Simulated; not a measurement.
# HgTe (zincblende type): from bands to localised orbitals, part 2 of 2

Where do the localised orbitals of HgTe (zincblende type) sit, how far are they spread, and how do the settings change that? The runs, in order: PBE, anion s p, 6×6×6; PBE, all s p, disentangled, 4×4×4; r2SCAN, anion s p, 4×4×4; r2SCAN, metal d and anion p, 4×4×4 (level, trial orbitals, Wannier mesh).

Plane waves, PAW; no spin-orbit coupling unless a run is so named. The steps go on from the part before.

## Step 4: r2SCAN, anion s p, 4×4×4

Contents of input.yaml:

```yaml
crystal:
  lattice:
    - [0.0, 3.2891578872, 3.2891578872]
    - [3.2891578872, 0.0, 3.2891578872]
    - [3.2891578872, 3.2891578872, 0.0]
  atoms:
    - { symbol: Hg, position: [0.0, 0.0, 0.0] }
    - { symbol: Te, position: [0.25, 0.25, 0.25] }
kpoints:
  mp_grid: { grid: [6, 6, 6] }
  band_path:
    path:
      - [[0.0, 0.0, 0.0], [-0.5, -0.5, -7.745709095782e-34], [-0.375, -0.375, 0.25]]
      - [[-0.375, -2.147059825006e-17, 0.375], [0.0, 0.0, 0.0], [1.13393323345e-17, 1.13393323345e-17, 0.5], [-0.5, -0.25, 0.25], [-0.5, -0.5, -7.745709095782e-34]]
    npoints: 10
hamiltonian:
  xc: r2scan
scf:
  occupations: { method: fermi_dirac, width: 0.02 }
  n_extra_bands: 6
output:
  forces: false
  stress: false
  eigenvalues: true
  wannier:
    kmesh: [4, 4, 4]
    projections: [{ species: Te, l: s, shell: 5 }, { species: Te, l: p, shell: 5 }]
    minimise: true
    write_hr: true
    conv_tol: 1.0e-08
    max_iter: 3000
```

Command:

```console
dft run input.yaml --threads 4 --pin off --max-ram 3686MiB --backend cpu --events-out ev --progress --plain --runs-dir out
```

Log, cut to the lines that bear on the results:

```text
Warning: RAYON_NUM_THREADS=4 ignored (pool sized by the plan → 4); use --threads N
scf.n_extra_bands = 6 over 18 filled bands (N_el = 36.0): the run solves 24 bands
[...]
Pseudopotentials: kind: paw
Pseudopotential: Hg, paw, valence charge 20, recommended cutoff 500 eV (meta_gga), Hg.paw
Pseudopotential: Te, paw, valence charge 16, recommended cutoff 500 eV (meta_gga), Te.paw
Functional definition: r2SCAN
[...]
Crystal: 2 atoms, lattice volume = 71.168 Å³
Basis set: ecut = 500 eV, 1807 PW (Γ), exchange–correlation on 144×144×144 points (64 copies of the dense FFT grid, shifted against one another)
Bands: 24, of which v1, the nominal top of the filled ones, is band 18 counted from 1 (17 counted from 0)
Symmetry: 24 space group operations
Space group: F-43m (ITA 216), of the structure as read, at distance tolerance 4.1e-5 Å
k-points: 16 of 216 (time reversal used)
[...]
SCF iter   1: F=—  HF=-20823.034172 eV  |F-HF|=—  |Δ(HF+E_count)|=         —  Δρ=5.90e-3  dr2=2.03e-2  dr2_τ=1.55e-2  ethr=1.77e-3  ⟨swp⟩=6.2  Hψ=1878  notcnv=0
[...]
WARN: eigensolver did not converge (k=9): 1 band(s) unlocked after 20 sweeps at ethr=2.04e-12 eV (storage-precision floor; scheduled 1.00e-12 eV) (lowest unlocked band 23, counted from 0; max residual 1.37e-5 eV among the unlocked bands, 1.37e-5 eV over every band; other slots of this [...]
the Wannier pass solved 10 of the 64 points of its mesh, and has the states at the others by symmetry: states obtained by the crystal's operations at points that were solved too leave a residual of 3.50e-13 eV (read by the count's bands and the next), within 6.67e-6 eV
NSCF: frozen V_eff on 10 k-points
the Wannier pass solved 10 of the 64 points of its mesh, and has the states at the others by symmetry: states obtained by the crystal's operations at points that were solved too leave a residual of 2.81e-13 eV (read by the count's bands and the next), within 6.67e-6 eV
SCF converged after 6 iterations
Free energy (F): -20823.034032 eV
[...]
E sigma→0 (E₀):  -20823.033855 eV
Entropy (-TS):   -0.000354 eV (-0.177 meV/atom)
Fermi energy:    7.683943 eV
[...]
--- Band table (eV; the first three rows and the last of 16) ---
[... band rows left out ...]
[...]
Wannier search: line search 1 of at most 3000: gauge-dependent spread (as the search counts it) 2.7376777 Å², largest recent change 1.5e-1 Å² and fall left 4.0e-4 Å² against conv_tol 1.0e-8 Å², 0 stops escaped
```

Run time: 5.7 s. Hardware: 4 threads of Arm Neoverse V1, shared host; peak memory 0.52 GiB.

The eigensolver's warning concerns residuals under 0.0001 eV, too small to move the results.

wannier.win names the bands that the functions span: 10, combinations of 16-19 (counted from 1; 18 are filled). Combinations are drawn from entangled bands, so such a model needn't follow any one band.

The head of wannier.spreads.toml:

```toml
omega_i_ang2 = 10.95947313257902
omega_d_ang2 = 0.01681524765938075
omega_od_ang2 = 0.5533053997250678
omega_total_ang2 = 11.52959377996347
least_projectability = 0.6974997705172914
b_vectors_match_mmn = true
n_iter = 20
converged = true
rejected_fitted_steps = 1
```

The functions (centres in Å, on-site energies from the highest level of the last filled band):

| n | x | y | z | spread (Å²) | on-site (eV) | nearest atoms | distance (Å) |
| --- | --- | --- | --- | --- | --- | --- | --- |
| 1 | 1.167 | 2.122 | 2.122 | 2.882 | -4.750 | Te2 | 0.83 |
| 2 | 2.122 | 2.122 | 1.167 | 2.882 | -4.750 | Te2 | 0.83 |
| 3 | 1.167 | 1.167 | 1.167 | 2.882 | -4.750 | Te2 | 0.83 |
| 4 | 2.122 | 1.167 | 2.122 | 2.882 | -4.750 | Te2 | 0.83 |

Along the path each interpolated band stays within 0.01, 0.77, 0.13, 0.02 eV of the nearest computed level, from the lowest band up.

## Step 5: r2SCAN, metal d and anion p, 4×4×4

input.yaml, as its differences from that of step 4:

```diff
@@ -26,3 +26,3 @@
     kmesh: [4, 4, 4]
-    projections: [{ species: Te, l: s, shell: 5 }, { species: Te, l: p, shell: 5 }]
+    projections: [{ species: Hg, l: d, shell: 5 }, { species: Te, l: p, shell: 5 }]
     minimise: true
```

Command:

```console
dft run input.yaml --threads 4 --pin off --max-ram 3686MiB --backend cpu --events-out ev --progress --plain --runs-dir out
```

Log:

```text
Warning: RAYON_NUM_THREADS=4 ignored (pool sized by the plan → 4); use --threads N
scf.n_extra_bands = 6 over 18 filled bands (N_el = 36.0): the run solves 24 bands
[... 5 set-up lines as earlier in the session ...]
  parameter k0 = 0.174
  parameter k1 = 0.065
  parameter a1 = 4.9479
  exchange = r2scan_x(k0 = k0, k1 = k1, a1 = a1)
  correlation = r2scan_c
Crystal: 2 atoms, lattice volume = 71.168 Å³
Basis set: ecut = 500 eV, 1807 PW (Γ), exchange–correlation on 144×144×144 points (64 copies of the dense FFT grid, shifted against one another)
Bands: 24, of which v1, the nominal top of the filled ones, is band 18 counted from 1 (17 counted from 0)
[... 2 set-up lines as earlier in the session ...]
k-points: 16 of 216 (time reversal used)
[... 3 set-up lines as earlier in the session ...]
PAW frozen core: Hg, regenerated for the run's functional (the file was generated under x = pbe(κ = 0.804, μ = 0.2195149727645171), c = pbe(β = 0.06672455060314922))
PAW frozen core: Te, regenerated for the run's functional (the file was generated under x = pbe(κ = 0.804, μ = 0.2195149727645171), c = pbe(β = 0.06672455060314922))
PAW one-centre angular grid: Hg, 590 points (default); XC on 160 Gauss nodes
PAW one-centre angular grid: Te, 590 points (default); XC on 160 Gauss nodes
[... 2 set-up lines as earlier in the session ...]
Functional: x = r2scan, c = r2scan; τ floored in thin density (d = 2e-4 eV/Å³)
SCF iter   1: F=—  HF=-20823.034172 eV  |F-HF|=—  |Δ(HF+E_count)|=         —  Δρ=5.90e-3  dr2=2.03e-2  dr2_τ=1.55e-2  ethr=1.77e-3  ⟨swp⟩=6.2  Hψ=1878  notcnv=0
preconditioner: auto → none  [insulator: Δε(μ)=0.916 eV  Ē_g=12.466 eV  σ=0.020 eV  W_gap=0.67  n_scr=14 (ndim 8)  ℏωp=18.7 eV  f_vac=0.196  D(μ)=0.31/eV (n_scr^D=0)  ε∞_Penn≈3.2]
SCF iter   2: F=—  HF=-20823.034139 eV  |F-HF|=—  |Δ(HF+E_count)|=   3.26e-5  Δρ=2.84e-3  dr2=3.14e-3  dr2_τ=1.35e-3  ethr=5.65e-5  ⟨swp⟩=3.0  Hψ=781  notcnv=0  defer=24
SCF iter   3: F=—  HF=-20823.033819 eV  |F-HF|=—  |Δ(HF+E_count)|=   3.20e-4  Δρ=1.51e-3  dr2=4.49e-4  dr2_τ=8.06e-5  ethr=8.72e-6  ⟨swp⟩=2.0  Hψ=560  notcnv=0  defer=24
SCF iter   4: F=—  HF=-20823.034031 eV  |F-HF|=—  |Δ(HF+E_count)|=   2.12e-4  Δρ=1.65e-4  dr2=7.92e-6  dr2_τ=2.24e-6  ethr=1.25e-6  ⟨swp⟩=2.0  Hψ=563  notcnv=0  defer=24
SCF iter   5: F=—  HF=-20823.034031 eV  |F-HF|=—  |Δ(HF+E_count)|=   5.55e-7  Δρ=2.61e-5  dr2=3.05e-7  dr2_τ=2.01e-8  ethr=2.20e-8  ⟨swp⟩=2.0  Hψ=629  notcnv=0  defer=24
SCF iter   6: F=-20823.034032 eV  HF=-20823.034032 eV  |F-HF|=1.99e-8  |Δ(HF+E_count)|=   2.82e-7  Δρ=9.72e-6  dr2=2.53e-8  dr2_τ=3.88e-9  ethr=2.78e-10  ⟨swp⟩=7.8  Hψ=1453  notcnv=0
SCF 1 converged in 6 iterations: F = -20823.034032 eV  dr2 = 2.53e-8
NSCF: frozen V_eff on 62 k-points
NSCF: frozen V_eff on 10 k-points
WARN: eigensolver did not converge (k=9): 1 band(s) unlocked after 20 sweeps at ethr=2.04e-12 eV (storage-precision floor; scheduled 1.00e-12 eV) (lowest unlocked band 23, counted from 0; max residual 1.37e-5 eV among the unlocked bands, 1.37e-5 eV over every band; other slots of this pass that fall short are told together in one closing line; warning suppressed until the next SCF loop or pass starts)
the Wannier pass solved 10 of the 64 points of its mesh, and has the states at the others by symmetry: states obtained by the crystal's operations at points that were solved too leave a residual of 3.50e-13 eV (read by the count's bands and the next), within 6.67e-6 eV
NSCF: frozen V_eff on 10 k-points
the Wannier pass solved 10 of the 64 points of its mesh, and has the states at the others by symmetry: states obtained by the crystal's operations at points that were solved too leave a residual of 4.46e-13 eV (read by the count's bands and the next), within 6.67e-6 eV
SCF converged after 6 iterations
Free energy (F): -20823.034032 eV
Harris-Foulkes:  -20823.034032 eV  (|F-HF|=1.99e-8)
Internal energy: -20823.033678 eV  (E = F + TS)
E sigma→0 (E₀):  -20823.033855 eV
Entropy (-TS):   -0.000354 eV (-0.177 meV/atom)
Fermi energy:    7.683943 eV
--- Per-component energies (eV) ---
  E_band       = -829.270251
  E_kinetic    = 782.678931
  E_local      = -4920.966315  (includes V_loc(G=0)·N_el)
  E_nonlocal   = -235.942150
  E_hartree    = 2385.038693
  E_xc         = -322.424725
  E_vxc        = -400.458281  (∫ρ·V_xc dr)
  E_paw        = -14657.996996  (= ΣΔE_a)
  E_vpaw       = -851.673297  (= ΣTr[D̂ρ^β])
  E_aug_tail   = 0.000349  (compensation charges beyond the density's cutoff)
  E_vtau       = 27.016565  (kinetic-family band-sum trace: ∫τ·v_τ [+ j·A + Jᵃ·Aᵃ] dr)
  E_ewald      = -3853.557392
  E_core_change = 0.135928  (= ΣΔE_core)
  E_smearing   = -0.000354  (= −TS)
  E_closure    = 0.000000  (closes the sum)
  Σ components = -20823.034032   (vs F -20823.034032, Δ=0.00e0)
--- Band table (eV; the first three rows and the last of 16) ---
  k-point 0: bands = ["-109.3650", "-57.2095", "-57.2095", "-57.2095", "-29.7239", "-29.7239", "-29.7239", "-29.7150", "-29.7150", "-4.3452", "0.3127", "0.3127", "0.3127", "0.8146", "0.8146", "7.1334", "7.6701", "7.6701", "7.6701", "12.3534", "12.3534", "12.3534", "14.4729", "17.7735"]
  k-point 1: bands = ["-109.3650", "-57.2095", "-57.2095", "-57.2095", "-29.7239", "-29.7238", "-29.7238", "-29.7150", "-29.7150", "-4.2199", "0.3466", "0.3466", "0.3777", "0.8125", "0.8125", "5.4179", "7.4060", "7.4060", "8.6386", "12.3166", "12.7101", "12.7101", "15.7927", "16.7305"]
  k-point 2: bands = ["-109.3650", "-57.2096", "-57.2095", "-57.2095", "-29.7241", "-29.7237", "-29.7237", "-29.7149", "-29.7149", "-3.9524", "0.4063", "0.4063", "0.6743", "0.8208", "0.8208", "3.4799", "6.9556", "6.9556", "8.7135", "13.0941", "13.0941", "13.7675", "15.6190", "17.0338"]
  k-point 15: bands = ["-109.3649", "-57.2096", "-57.2095", "-57.2095", "-29.7243", "-29.7237", "-29.7234", "-29.7150", "-29.7147", "-3.6237", "0.5310", "0.5797", "0.7077", "0.8323", "1.3518", "2.3497", "5.2850", "5.3298", "10.5761", "11.6991", "14.5255", "14.7009", "17.4270", "19.0725"]
Wannier search: line search 1 of at most 3000: gauge-dependent spread (as the search counts it) 1.0338100 Å², largest recent change 2.3e-1 Å² and fall left 2.9e-4 Å² against conv_tol 1.0e-8 Å², 0 stops escaped
WARN: <dir> 32 periodic images of 32 elements of H(R) lie 4.88e-4 to 1.95e-3 Å beyond their element's nearest image, near the 9.77e-4 Å window within which an element is shared among its images; whether they share it moves the interpolated H(k) by 6.1e-3 eV (Frobenius norm, root mean square over the Brillouin zone); at the model's own mesh points H(k) does not change
```

It took 5.9 s on 4 threads of Arm Neoverse V1, shared host; peak memory 0.52 GiB.

The eigensolver's warning concerns residuals under 0.0001 eV, too small to move the results.

wannier.win, as written (k points left out):

```
! dft wannier90 interface
! projections by site (counted from 0) and shell: 0 5D, 1 5P
! states of the run's bands (counted from 1): 11-15, combinations of 16-19
! their least projectability: 0.7707
num_bands = 8
num_wann  = 8
num_iter  = 2000
conv_tol = 1e-8
conv_window = 5
guiding_centres = true
write_hr = true

begin unit_cell_cart
Ang
  0.0  3.2891578872  3.2891578872
  3.2891578872  0.0  3.2891578872
  3.2891578872  3.2891578872  0.0
end unit_cell_cart

begin atoms_frac
Hg  0.0  0.0  0.0
Te  0.25  0.25  0.25
end atoms_frac

mp_grid = 4 4 4
```

wannier.win names the bands that the functions span: 11-15, combinations of 16-19 (counted from 1; 18 are filled). Combinations are drawn from entangled bands, so such a model needn't follow any one band.

The head of wannier.spreads.toml:

```toml
omega_i_ang2 = 12.280133764898295
omega_d_ang2 = 0.02057907238796643
omega_od_ang2 = 0.7018239863636364
omega_total_ang2 = 13.002536823649898
least_projectability = 0.7706968128009333
b_vectors_match_mmn = true
n_iter = 42
converged = true
rejected_fitted_steps = 2
```

The functions (centres in Å, on-site energies from the highest level of the last filled band):

| n | x | y | z | spread (Å²) | on-site (eV) | nearest atoms | distance (Å) |
| --- | --- | --- | --- | --- | --- | --- | --- |
| 1 | 0.007 | -0.008 | -0.034 | 0.841 | -6.684 | Hg1 | 0.04 |
| 2 | -0.030 | -0.010 | 0.012 | 0.855 | -6.661 | Hg1 | 0.03 |
| 3 | 0.007 | 0.033 | 0.008 | 0.846 | -6.677 | Hg1 | 0.03 |
| 4 | 0.026 | -0.017 | -0.011 | 0.862 | -6.652 | Hg1 | 0.03 |
| 5 | -0.010 | 0.001 | 0.024 | 0.921 | -6.554 | Hg1 | 0.03 |
| 6 | 1.870 | 1.764 | 1.525 | 2.892 | -3.063 | Te2 | 0.28 |
| 7 | 1.525 | 1.419 | 1.525 | 2.892 | -3.063 | Te2 | 0.28 |
| 8 | 1.525 | 1.764 | 1.870 | 2.892 | -3.062 | Te2 | 0.28 |

The largest hoppings ⟨m, 0|H|n, R⟩, one of each Hermitian pair (signs follow the phases of the functions):

| m | n | R | distance (Å) | t (eV) |
| --- | --- | --- | --- | --- |
| 8 | 5 | 1 0 0 | 2.60 | -1.158 |
| 6 | 4 | 0 0 1 | 2.59 | -0.790 |
| 4 | 7 | 0 0 0 | 2.58 | 0.761 |
| 2 | 7 | 0 0 0 | 2.60 | 0.722 |
| 6 | 3 | 0 0 1 | 2.60 | -0.657 |
| 7 | 2 | 0 1 0 | 2.86 | 0.554 |
| 6 | 7 | 0 0 1 | 4.16 | -0.543 |
| 8 | 7 | 1 0 0 | 4.16 | 0.543 |

Interpolated bands at the corners of the path, eV from the highest level of the last filled band:

| point | e1 | e2 | e3 | e4 | e5 | e6 | e7 | e8 |
| --- | --- | --- | --- | --- | --- | --- | --- | --- |
| Γ | -7.36 | -7.36 | -7.36 | -6.86 | -6.86 | 0.00 | 0.00 | 0.00 |
| X | -7.15 | -7.04 | -7.04 | -6.80 | -6.42 | -5.11 | -2.12 | -2.12 |
| U | -7.15 | -7.09 | -6.95 | -6.83 | -6.34 | -5.18 | -2.77 | -1.76 |
| K | -7.15 | -7.09 | -6.96 | -6.83 | -6.34 | -5.19 | -2.78 | -1.75 |
| Γ | -7.36 | -7.36 | -7.36 | -6.86 | -6.86 | 0.00 | 0.00 | 0.00 |
| L | -7.24 | -7.24 | -6.84 | -6.84 | -6.56 | -5.25 | -0.91 | -0.91 |
| W | -7.14 | -7.10 | -6.90 | -6.88 | -6.28 | -5.13 | -2.47 | -2.40 |
| X | -7.15 | -7.04 | -7.04 | -6.80 | -6.42 | -5.11 | -2.12 | -2.12 |

Along the path each interpolated band stays within 0.02, 0.01, 0.02, 0.01, 0.03, 0.76, 0.14, 0.03 eV of the nearest computed level, from the lowest band up.

## Step 6: Comparison

| run | functions | total spread (Å²) | invariant part (Å²) | mean spread (Å²) | largest miss of a band (eV) | time |
| --- | --- | --- | --- | --- | --- | --- |
| PBE, anion s p, 6×6×6 | 4 | 13.147 | 12.670 | 3.287 | 0.73 | 4.1 s |
| PBE, all s p, disentangled, 4×4×4 | 8 | 17.252 | 14.999 | 2.157 | 0.45 | 5.3 s |
| r2SCAN, anion s p, 4×4×4 | 4 | 11.530 | 10.959 | 2.882 | 0.77 | 5.7 s |
| r2SCAN, metal d and anion p, 4×4×4 | 8 | 13.003 | 12.280 | 1.625 | 0.76 | 5.9 s |

## Step 7: Summary of results

What follows sums up all 2 parts.

| quantity | value |
| --- | --- |
| total spread, PBE, anion s p, 6×6×6 | 13.15 Å² over 4 functions |
| total spread, PBE, all s p, disentangled, 4×4×4 | 17.25 Å² over 8 functions |
| total spread, r2SCAN, anion s p, 4×4×4 | 11.53 Å² over 4 functions |
| total spread, r2SCAN, metal d and anion p, 4×4×4 | 13.00 Å² over 8 functions |
| centres of the first set | 0.81 Å from the nearest atom |

**Reading.** With PBE, anion s p, 6×6×6 the 4 functions move off the atoms, with a mean spread of 3.29 Å²; 96 % of the total is gauge invariant. The disentangled models miss some band by up to 0.5 eV, which may lie outside their frozen windows.
